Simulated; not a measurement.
# Zr3Ti2N5: a closer look at a trial structure

Aim: for this structure of Zr3Ti2N5, see whether it has a gap, which orbitals make up the states near it and how charge is shared, tighten the relaxation and compute its phonons.

Method: DFT PBE, scalar-relativistic, plane waves, PAW.

## Step 1: Starting point

The structure is trigonal, space group R-3m (No. 166). Conventional cell: a = 3.159 Å, b = 3.159 Å, c = 38.603 Å, α = 90.00°, β = 90.00°, γ = 120.00°. Zr (site symmetry 3m) is surrounded by 6 N at 2.27 Å. Around Zr (site symmetry -3m) lie 6 N at 2.28 Å. Ti (site symmetry 3m) is surrounded by 6 N at 2.17 to 2.18 Å. N (site symmetry 3m) is surrounded by 3 Ti at 2.18 Å and 3 Zr at 2.27 Å. N (site symmetry -3m) has 6 Ti at 2.17 Å in its first shell of neighbours. N (site symmetry 3m) has 6 Zr at 2.27 to 2.28 Å in its first shell of neighbours.

Coordinates:

```
CELL_PARAMETERS angstrom
1.57969 0.91203 12.86771
-1.57969 0.91203 12.86771
0.00000 -1.82407 12.86771
ATOMIC_POSITIONS crystal
Zr 0.09643 0.09643 0.09643
Zr 0.90357 0.90357 0.90357
Zr 0.50000 0.50000 0.50000
Ti 0.69713 0.69713 0.69713
Ti 0.30286 0.30286 0.30286
N 0.39477 0.39477 0.39477
N 0.00000 0.00000 0.00000
N 0.60523 0.60523 0.60523
N 0.20199 0.20199 0.20199
N 0.79801 0.79801 0.79801
```

The cell was relaxed beforehand at this level, from a generated guess; it is a trial structure. At a tolerance of 0.05 Å it has space group R-3m (No. 166); it has 11.12 Å³/atom, an uncorrected energy of -1.68 eV/atom over the elements.

## Step 2: Static run: bands, density of states and charges

input.yaml

```yaml
crystal:
  lattice:
    - [1.5796883801, 0.9120335115, 12.8677111]
    - [-1.5796883801, 0.9120335115, 12.8677111]
    - [0.0, -1.824067023, 12.8677111]
  atoms:
    - { symbol: Zr, position: [0.096427, 0.096427, 0.096427] }
    - { symbol: Zr, position: [0.903573, 0.903573, 0.903573] }
    - { symbol: Zr, position: [0.5, 0.5, 0.5] }
    - { symbol: Ti, position: [0.697135, 0.697135, 0.697135] }
    - { symbol: Ti, position: [0.302865, 0.302865, 0.302865] }
    - { symbol: "N", position: [0.394772, 0.394772, 0.394772] }
    - { symbol: "N", position: [0.0, 0.0, 0.0] }
    - { symbol: "N", position: [0.605228, 0.605228, 0.605228] }
    - { symbol: "N", position: [0.201992, 0.201992, 0.201992] }
    - { symbol: "N", position: [0.798008, 0.798008, 0.798008] }
basis:
  ecutwfc: 420
kpoints:
  mp_grid: { grid: [12, 12, 12] }
  band_path:
    path:
      - [[0.0, 0.0, 0.0], [0.5, 0.5, 0.5], [0.82998424, 0.17001576, 0.5]]
      - [[0.5, -0.17001576, 0.17001576], [0.5, 0.0, 0.0], [0.0, 0.0, 0.0], [0.33500788, -0.33500788, 0.0]]
      - [[0.66499212, 0.0, 0.33500788], [0.5, 0.0, 0.5], [0.0, 0.0, 0.0]]
    npoints: 14
hamiltonian:
  xc: pbe
scf:
  occupations: { method: gaussian, width: 0.1 }
  n_extra_bands: 25
output:
  forces: true
  stress: true
  eigenvalues: true
  populations: true
  dos: { projected: true, de: 0.02, nscf_kmesh: { grid: [15, 15, 15] } }
  bader: true
```

Launch:

```sh
$ dft run input.yaml --threads 4 --pin off --max-ram 8192MiB --backend cpu --events-out ev --progress --plain --runs-dir out
```

What it wrote:

```text
Warning: RAYON_NUM_THREADS=4 ignored (pool sized by the plan → 4); use --threads N
basis.fft_grid_basis auto: the FFT boxes are laid along the combinations [[1, 0, -1], [0, 1, -1], [0, 0, 1]] of the cell's own vectors, 3.159, 3.159 and 12.996 Å long. The dense box has 24×24×90 points. Along the cell's own vectors, as sized, it would have 90×90×90, 14.06 times as many. Of the 12 symmetry operations that the crystal satisfies within crystal.symmetry.tolerance (time reversal apart; of a slab, those that keep its plane) the dense box along the cell's own vectors carries 12, and the one as laid loses 8 of those. basis.fft_grid_basis: typed keeps the cell's own vectors: state it where this run's energies or levels are differenced outside the engine with another run's, or held beside a run that keeps those vectors.
scf.n_extra_bands = 25 over 43 filled bands (N_el = 85.0): the run solves 68 bands
Engine: dft, x86_64-unknown-linux-gnu
Pseudopotentials: kind: paw
Pseudopotential: Zr, paw, valence charge 12, recommended cutoff 420 eV (normal), Zr.paw
Pseudopotential: Ti, paw, valence charge 12, recommended cutoff 420 eV (normal), Ti.paw
Pseudopotential: N, paw, valence charge 5, recommended cutoff 420 eV (normal), N.paw
Functional definition: PBE
  parameter kappa = 0.804
  parameter beta = 0.06672455060314922
  exchange = pbe_x(kappa = kappa, mu = beta*pi^2/3)
  correlation = pbe_c(beta = beta)
Crystal: 10 atoms, lattice volume = 111.233 Å³
Basis set: ecut = 420 eV, 2149 PW (Γ), FFT grids on a1−a3, a2−a3, a3, exchange–correlation on 48×48×180 points (8 copies of the dense FFT grid, shifted against one another)
Bands: 68, of which v1, the nominal top of the filled ones, is band 43 counted from 1 (42 counted from 0)
Symmetry: 12 space group operations
Space group: R-3m (ITA 166), of the structure as read, at distance tolerance 4.8e-5 Å
k-points: 189 of 1728
Non-local potential: Zr, projectors of the file, l = 0: 3, l = 1: 2, l = 2: 2, l = 3: 2
Non-local potential: Ti, projectors of the file, l = 0: 3, l = 1: 2, l = 2: 3, l = 3: 1
Non-local potential: N, projectors of the file, l = 0: 2, l = 1: 2, l = 2: 1
PAW form: soft (Blöchl's): semilocal exchange-correlation on the pseudo side does not see the compensation charge
PAW one-centre angular grid: Zr, 590 points (default); XC on 64 Gauss nodes
PAW one-centre angular grid: Ti, 590 points (default); XC on 64 Gauss nodes
PAW one-centre angular grid: N, 110 points (default); XC on 64 Gauss nodes
Initial density: superposition of atomic densities (neutral atoms: chi_scale 0, normalization atom), corrected by the library's trained network
Initial wavefunctions: pseudopotential atomic-orbital guess
Functional: x = pbe(κ = 0.804, μ = 0.2195149727645171), c = pbe(β = 0.06672455060314922)
SCF iter   1: F=—  HF=-19487.702996 eV  |F-HF|=—  |Δ(HF+E_count)|=         —  Δρ=2.18e-3  dr2=1.49e-2  ethr=1.77e-3  ⟨swp⟩=5.1  Hψ=49211  notcnv=0  defer=549
preconditioner: auto → Kerker (q_TF=auto, 2.609 Å⁻¹)  [metal: Δε(μ)=0.004 eV  Ē_g=10.635 eV  σ=0.100 eV  W_gap=0.02  n_scr=40 (ndim 8)  ℏωp=23.6 eV  f_vac=0.000  D(μ)=3.44/eV (n_scr^D=20)]
SCF iter   2: F=—  HF=-19487.700967 eV  |F-HF|=—  |Δ(HF+E_count)|=   2.03e-3  Δρ=1.32e-3  dr2=9.79e-3  ethr=1.76e-5  ⟨swp⟩=1.0  Hψ=14935  notcnv=0  defer=620
SCF iter   3: F=—  HF=-19487.700548 eV  |F-HF|=—  |Δ(HF+E_count)|=   4.19e-4  Δρ=3.75e-4  dr2=1.99e-4  ethr=1.15e-5  ⟨swp⟩=1.1  Hψ=9771  notcnv=0  defer=620
SCF iter   4: F=—  HF=-19487.700522 eV  |F-HF|=—  |Δ(HF+E_count)|=   2.59e-5  Δρ=1.03e-4  dr2=8.56e-5  ethr=2.34e-7  ⟨swp⟩=2.0  Hψ=13733  notcnv=0  defer=620
SCF iter   5: F=—  HF=-19487.700481 eV  |F-HF|=—  |Δ(HF+E_count)|=   4.11e-5  Δρ=3.16e-5  dr2=5.50e-6  ethr=1.01e-7  ⟨swp⟩=1.4  Hψ=9762  notcnv=0  defer=620
SCF iter   6: F=—  HF=-19487.700481 eV  |F-HF|=—  |Δ(HF+E_count)|=   3.69e-7  Δρ=8.15e-6  dr2=1.88e-7  ethr=6.48e-9  ⟨swp⟩=2.1  Hψ=11635  notcnv=0  defer=620
SCF iter   7: F=-19487.700481 eV  HF=-19487.700481 eV  |F-HF|=2.20e-8  |Δ(HF+E_count)|=  9.79e-10  Δρ=2.34e-6  dr2=2.42e-8  ethr=1.18e-10  ⟨swp⟩=8.5  Hψ=47816  notcnv=0
SCF 1 converged in 7 iterations: F = -19487.700481 eV  dr2 = 2.42e-8
NSCF: frozen V_eff on 101 k-points
NSCF: frozen V_eff on 344 k-points
SCF converged after 7 iterations
Free energy (F): -19487.700481 eV
Harris-Foulkes:  -19487.700481 eV  (|F-HF|=2.20e-8)
Internal energy: -19487.683265 eV  (E = F + TS)
E sigma→0 (E₀):  -19487.691873 eV
Entropy (-TS):   -0.017215 eV (-1.722 meV/atom)
Fermi energy:    17.314790 eV
--- Per-component energies (eV) ---
  E_band       = -270.193468
  E_kinetic    = 2213.641279
  E_local      = -3664.801273  (includes V_loc(G=0)·N_el)
  E_nonlocal   = 472.220177
  E_hartree    = 1297.354323
  E_xc         = -991.980381
  E_vxc        = -1214.535934  (∫ρ·V_xc dr)
  E_paw        = -11588.849048  (= ΣΔE_a)
  E_vpaw       = -671.430533  (= ΣTr[D̂ρ^β])
  E_aug_tail   = 0.000739  (compensation charges beyond the density's cutoff)
  E_ewald      = -7225.269081
  E_smearing   = -0.017215  (= −TS)
  E_closure    = 0.000000  (closes the sum)
  Σ components = -19487.700481   (vs F -19487.700481, Δ=0.00e0)
--- Forces (eV/Å), atoms counted from 1 ---
  atom   1  Zr    -0.00000000    -0.00000000    -0.00016334
  atom   2  Zr     0.00000000     0.00000000     0.00016334
  atom   3  Zr     0.00000000     0.00000000     0.00000000
  atom   4  Ti    -0.00000000    -0.00000000     0.00028160
  atom   5  Ti     0.00000000     0.00000000    -0.00028160
  atom   6  N      0.00000000    -0.00000000     0.00076788
  atom   7  N      0.00000000     0.00000000    -0.00000000
  atom   8  N      0.00000000     0.00000000    -0.00076788
  atom   9  N     -0.00000000    -0.00000000     0.00059375
  atom  10  N      0.00000000     0.00000000    -0.00059375
  max |Σ_I F_I| component: 9.96e-19 eV/Å
--- Stress (GPa, compression-positive) ---
        0.002070       0.000000      -0.000000
        0.000000       0.002070       0.000000
       -0.000000       0.000000      -0.011145
  P = ⅓ Tr σ = -0.0023 GPa (-0.023 kbar)
--- Band table (eV; the first three rows and the last of 189) ---
  k-point 0: bands = ["-40.5593", "-40.5091", "-32.1968", "-32.1547", "-32.1021", "-17.0033", "-16.7119", "-16.6836", "-16.6836", "-16.6451", "-16.6451", "-10.8853", "-10.4884", "-10.0469", "-9.8378", "-9.8378", "-9.8150", "-9.8150", "-9.7855", "-9.7855", "0.8069", "1.5556", "1.5701", "2.8772", "2.9325", "9.9803", "10.0834", "11.9696", "11.9696", "11.9770", "11.9770", "12.5610", "12.5970", "13.3276", "13.3276", "13.3659", "13.3659", "14.9394", "14.9394", "15.0347", "16.7487", "16.7487", "16.7970", "17.5769", "17.6776", "17.6776", "17.6912", "17.7949", "17.7949", "18.5102", "18.5102", "19.1360", "19.1821", "19.1821", "19.4782", "19.8162", "19.8162", "20.6462", "20.6462", "20.7576", "20.7576", "20.8738", "22.4328", "22.8904", "23.1293", "23.1293", "23.2502", "23.3513"]
  k-point 1: bands = ["-40.5563", "-40.5076", "-32.1870", "-32.1463", "-32.0952", "-16.9963", "-16.7332", "-16.6903", "-16.6832", "-16.6629", "-16.6470", "-10.8574", "-10.4776", "-10.0576", "-9.9087", "-9.8812", "-9.8604", "-9.8537", "-9.8303", "-9.7935", "0.9241", "1.6067", "1.6617", "2.8277", "2.8670", "10.1022", "10.1785", "11.9304", "11.9427", "12.1241", "12.1300", "12.1649", "12.3868", "13.0998", "13.2941", "13.5461", "13.6144", "14.2902", "14.6472", "14.6893", "16.7373", "16.8684", "16.9921", "17.2132", "17.5716", "17.5900", "18.1709", "18.2190", "18.2773", "18.5733", "18.7321", "18.9033", "19.0493", "19.1543", "19.8525", "19.9560", "19.9878", "20.0212", "20.2038", "20.9395", "21.3266", "21.4325", "22.3260", "22.7859", "22.9706", "23.3015", "23.7281", "23.8087"]
  k-point 2: bands = ["-40.5479", "-40.5037", "-32.1599", "-32.1232", "-32.0764", "-16.9780", "-16.7885", "-16.7137", "-16.7076", "-16.6815", "-16.6533", "-10.7809", "-10.4616", "-10.1632", "-10.0980", "-10.0348", "-9.9640", "-9.9162", "-9.8718", "-9.8203", "1.2368", "1.8029", "1.8371", "2.6593", "2.7334", "10.3866", "10.5071", "11.5230", "11.8705", "12.0000", "12.0444", "12.3785", "12.4132", "12.7775", "12.9518", "13.4488", "13.5819", "13.7329", "14.0605", "14.0901", "16.0314", "16.7899", "17.3601", "17.6579", "17.7553", "17.8387", "17.9553", "18.5989", "18.6350", "18.8575", "18.9631", "19.1289", "19.5530", "19.5574", "19.8257", "19.9331", "20.2515", "20.3218", "20.4577", "20.9767", "21.6153", "21.8268", "22.5019", "22.7733", "22.9343", "23.7402", "24.5211", "24.6694"]
  k-point 188: bands = ["-40.5593", "-40.5091", "-32.1968", "-32.1547", "-32.1021", "-17.0033", "-16.7119", "-16.6836", "-16.6836", "-16.6451", "-16.6451", "-10.8859", "-10.4872", "-10.0476", "-9.8378", "-9.8378", "-9.8150", "-9.8150", "-9.7855", "-9.7855", "0.9531", "1.0799", "2.2422", "2.2970", "3.1726", "9.6166", "11.1132", "11.1169", "11.7897", "11.7897", "12.4966", "12.4966", "12.5237", "12.5237", "13.9271", "14.2267", "14.2267", "14.3489", "14.4626", "14.4626", "16.8361", "16.8361", "17.0596", "17.2453", "17.3705", "17.3705", "18.2302", "18.3631", "18.3631", "18.3842", "18.5889", "18.5889", "19.0472", "19.0472", "19.6099", "19.6099", "19.9593", "19.9593", "20.0216", "21.1353", "21.8274", "21.8274", "21.8844", "22.4379", "22.5879", "22.5879", "23.5851", "23.6733"]
--- Löwdin populations: 10 sites ---
  site symbol       q [e]
     0     Zr     11.2463
     1     Zr     11.2463
     2     Zr     11.2518
     3     Ti     11.1108
     4     Ti     11.1108
     5      N      5.7562
     6      N      5.8092
     7      N      5.7562
     8      N      5.6965
     9      N      5.6965
  spilling = 0.003759 (of n_electrons = 85.000000)
--- Bader charges: 10 sites ---
  site symbol  charge [e]  shift [e]
     0     Zr      1.9031     0.0009
     1     Zr      1.9031     0.0009
     2     Zr      1.8684     0.0010
     3     Ti      1.7377     0.0004
     4     Ti      1.7377     0.0004
     5      N     -1.8155     0.0007
     6      N     -1.7566     0.0004
     7      N     -1.8155     0.0007
     8      N     -1.8811     0.0009
     9      N     -1.8811     0.0009
  estimated error of the sums over rays = 5.2e-4 e
```

Run time: 67 s. Hardware: 4 threads of Intel Xeon Platinum 8375C at 2.90GHz (Ice Lake), shared host; peak memory 1.8 GiB.

Site by site:

| atom | Löwdin electrons | Bader charge (e) | Bader volume (Å³) |
| --- | --- | --- | --- |
| Zr1 | 11.25 | +1.90 | 11.4 |
| Zr2 | 11.25 | +1.90 | 11.4 |
| Zr3 | 11.25 | +1.87 | 11.6 |
| Ti4 | 11.11 | +1.74 | 8.5 |
| Ti5 | 11.11 | +1.74 | 8.5 |
| N6 | 5.76 | -1.82 | 12.0 |
| N7 | 5.81 | -1.76 | 12.0 |
| N8 | 5.76 | -1.82 | 12.0 |
| N9 | 5.70 | -1.88 | 11.9 |
| N10 | 5.70 | -1.88 | 11.9 |

The Löwdin counts miss 0.32 of the 85 electrons, which the atomic orbitals do not span, so they are no charges.

bands.tsv at the labelled points (eV, zero at the Fermi level; the bands nearest the Fermi level):

```tsv
point	band 40	band 41	band 42	band 43	band 44	band 45	band 46	band 47
Γ	-2.28	-0.57	-0.57	-0.52	0.26	0.36	0.36	0.38
T	-2.85	-0.48	-0.48	-0.26	-0.07	0.06	0.06	0.92
H2	-4.27	0.27	0.32	0.63	0.99	1.02	1.29	1.42
H0	-4.27	0.27	0.32	0.63	0.99	1.02	1.29	1.42
L	-3.39	-2.27	-2.21	0.26	0.27	1.34	1.57	1.74
Γ	-2.28	-0.57	-0.57	-0.52	0.26	0.36	0.36	0.38
S0	-4.27	0.27	0.33	0.61	0.96	1.02	1.33	1.40
S2	-4.27	0.27	0.33	0.61	0.96	1.02	1.33	1.40
F	-3.17	-3.11	-1.11	-1.06	1.33	1.34	1.67	1.72
Γ	-2.28	-0.57	-0.57	-0.52	0.26	0.36	0.36	0.38
```

States per cell in windows of 1 eV, from dos.tsv and pdos.tsv (zero at the Fermi level):

```
from  to  total  Zr 4d  Ti 3d  N 2p
  -7  -6   5.09   0.93   0.43  2.99
  -6  -5   8.84   1.81   0.77  5.71
  -5  -4  11.07   1.92   1.48  7.22
  -4  -3   3.78   0.50   0.45  2.71
  -3  -2   0.75   0.22   0.12  0.39
  -2  -1   1.52   0.65   0.46  0.37
  -1   0   3.00   1.17   1.21  0.54
   0   1   4.77   1.68   2.24  0.69
   1   2   9.01   2.18   5.61  0.96
   2   3   7.73   3.69   2.65  1.03
   3   4   9.08   4.38   2.58  1.29
   4   5   5.85   3.40   0.87  0.86
   5   6   4.95   2.37   0.22  0.84
```

Below -7 eV lie 51 or so more states.

## Step 3: Changed: occupations.method fermi_dirac, occupations.width 0.001, chi_scale 0.3

input.yaml, as its differences from that of step 2:

```diff
@@ -20,8 +20,2 @@
   mp_grid: { grid: [12, 12, 12] }
-  band_path:
-    path:
-      - [[0.0, 0.0, 0.0], [0.5, 0.5, 0.5], [0.82998424, 0.17001576, 0.5]]
-      - [[0.5, -0.17001576, 0.17001576], [0.5, 0.0, 0.0], [0.0, 0.0, 0.0], [0.33500788, -0.33500788, 0.0]]
-      - [[0.66499212, 0.0, 0.33500788], [0.5, 0.0, 0.5], [0.0, 0.0, 0.0]]
-    npoints: 14
 hamiltonian:
@@ -29,10 +23,7 @@
 scf:
-  occupations: { method: gaussian, width: 0.1 }
-  n_extra_bands: 25
+  occupations: { method: fermi_dirac, width: 0.001 }
+  initial_density: { chi_scale: 0.3 }
 output:
   forces: true
+  eigenvalues: true
   stress: true
-  eigenvalues: true
-  populations: true
-  dos: { projected: true, de: 0.02, nscf_kmesh: { grid: [15, 15, 15] } }
-  bader: true
```

Launch:

```sh
$ dft run input.yaml --threads 4 --pin off --max-ram 8192MiB --backend cpu --events-out ev --progress --plain --runs-dir out
```

What it wrote, shortened:

```text
Warning: RAYON_NUM_THREADS=4 ignored (pool sized by the plan → 4); use --threads N
[...]
[... 5 set-up lines as earlier in the session ...]
[...]
Crystal: 10 atoms, lattice volume = 111.233 Å³
[...]
  atom   5  Ti     0.00000000     0.00000000     0.00907987
  atom   6  N     -0.00000000    -0.00000000     0.00525109
  atom   7  N      0.00000000     0.00000000    -0.00000000
  atom   8  N      0.00000000     0.00000000    -0.00525109
[...]
--- Stress (GPa, compression-positive) ---
        0.062056       0.000000      -0.000000
        0.000000       0.062056       0.000000
       -0.000000       0.000000      -0.174030
  P = ⅓ Tr σ = -0.0166 GPa (-0.166 kbar)
--- Band table (eV; the first three rows and the last of 189) ---
[...]
```

Run time: 32 s. Hardware: 4 threads of Intel Xeon Platinum 8375C at 2.90GHz (Ice Lake), shared host; peak memory 1.1 GiB.

| run | ending | energy change | pressure (GPa) | gap (eV) | force (eV/Å) | cycles | time |
| --- | --- | --- | --- | --- | --- | --- | --- |
| step 2 | converged | 0 | 0.0 | 0.00 | 0.00 | 7 | 67 s |
| variant | converged | 0.0 meV/atom (σ→0) | 0.0 | 0.00 | 0.01 | 13 | 32 s |

Changing the smearing and start leaves the energy as it was (0.0 meV/atom).

(Part 1 of 3 ends here.)
